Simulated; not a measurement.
This script for a rigid torsion scan of CH₄GeOS, SMILES C[S][Ge][OH] with the program through its Python package holds a mistake.

The script, `run_torsion.py`:
```python
"""Energy of CH4GeOS as one group turns about a bond."""

import warnings

import dft
from ase import Atoms

warnings.simplefilter("ignore", dft.DeckWarning)

atoms = Atoms(["C", "S", "Ge", "O", "H", "H", "H", "H"], positions=[
    (-1.40121, 1.76649, -0.07105),
    (1.92069, 2.10475, -0.29347),
    (2.53295, -1.43636, 1.83849),
    (1.44921, -4.04207, 0.1559),
    (-2.13612, 0.08239, -1.07467),
    (-2.35986, 3.52864, -1.05974),
    (-2.05051, 1.84832, 1.92145),
    (2.21889, -3.96006, -1.52215),
])

# relax first, so that the scan starts from a minimum
first = (
    dft.Crystal.molecule_from_ase(atoms).calculation()
    .basis(gaussian="def2-SVP")
    .functional("R2SCAN0")
    .relax(force_tolerance=0.02, max_steps=30)
)
atoms.positions = first.run().report["positions_ang"]

start = atoms.get_dihedral(4, 0, 1, 2)
energies = {}
for turn in range(0, 360, 30):
    turned = atoms.copy()
    turned.set_dihedral(4, 0, 1, 2, start + turn, indices=[1, 2, 3, 7])
    job = (
        dft.Crystal.molecule_from_ase(turned).calculation()
        .basis(gaussian="def2-SVP")
        .functional("R2SCAN0")
    )
    energies[round((start + turn) % 360)] = job.run().report["free_energy_ev"]
floor = min(energies.values())
print("dihedral H4-C0-S1-Ge2 (deg)   E - E(min) (kcal/mol)")
for angle, e in sorted(energies.items()):
    print(f"{angle:8d} {23.060548 * (e - floor):14.3f}  " + "#" * int(30 * (e - floor) / max(max(energies.values()) - floor, 1e-9)))
```

```console
$ python run_torsion.py
Traceback (most recent call last):
  File "run_torsion.py", line 28, in <module>
    atoms.positions = first.run().report["positions_ang"]
                      ~~~~~~~~~^^
  ...
dft.NonConvergedError: geometry relaxation did not converge after 30 steps: max|allowed force component| = 3.48e-1 eV/Å (threshold 2.0e-2). Raise `relax.max_steps` over both its present limit and 30, loosen `relax.f_tol`, or start from a geometry closer to equilibrium. Where this run's directory can be resumed (`checkpoint.write`), a resume goes on for up to `relax.max_steps` more
$ echo $?
1
```
(Library frames cut from the traceback.)

Find the fault and give the corrected script.

The fault: lengths in bohr are read as angstrom. Mended:

```diff
--- before
+++ after
@@ -10,10 +10,10 @@
 atoms = Atoms(["C", "S", "Ge", "O", "H", "H", "H", "H"], positions=[
-    (-1.40121, 1.76649, -0.07105),
-    (1.92069, 2.10475, -0.29347),
-    (2.53295, -1.43636, 1.83849),
-    (1.44921, -4.04207, 0.1559),
-    (-2.13612, 0.08239, -1.07467),
-    (-2.35986, 3.52864, -1.05974),
-    (-2.05051, 1.84832, 1.92145),
-    (2.21889, -3.96006, -1.52215),
+    (-0.7415, 0.9348, -0.0376),
+    (1.0164, 1.1138, -0.1553),
+    (1.3404, -0.7601, 0.9729),
+    (0.7669, -2.139, 0.0825),
+    (-1.1304, 0.0436, -0.5687),
+    (-1.2488, 1.8673, -0.5608),
+    (-1.0851, 0.9781, 1.0168),
+    (1.1742, -2.0956, -0.8055),
 ])
@@ -25,3 +25,3 @@
     .functional("R2SCAN0")
-    .relax(force_tolerance=0.02, max_steps=30)
+    .relax(force_tolerance=0.02, max_steps=80)
 )
```

After the fix:

Running `python run_torsion.py` prints:
```text
dihedral H4-C0-S1-Ge2 (deg)   E - E(min) (kcal/mol)
      28          1.651  ############
      58          0.630  ####
      88          1.723  ############
     118          4.062  ##############################
     148          1.721  ############
     178          0.631  ####
     208          1.655  ############
     238          3.292  ########################
     268          0.973  #######
     298          0.000
     328          0.975  #######
     358          3.292  ########################
```

The scan is rigid and the energies are electronic, in a modest basis. With rigid groups the curve can differ much from the relaxed path, the start wasn't checked as a minimum of this torsion, and equivalent turns needn't return to the same energy. Run time: 4 min on 1 thread of Arm Neoverse V2, on a shared host, peak memory 0.31 GiB.
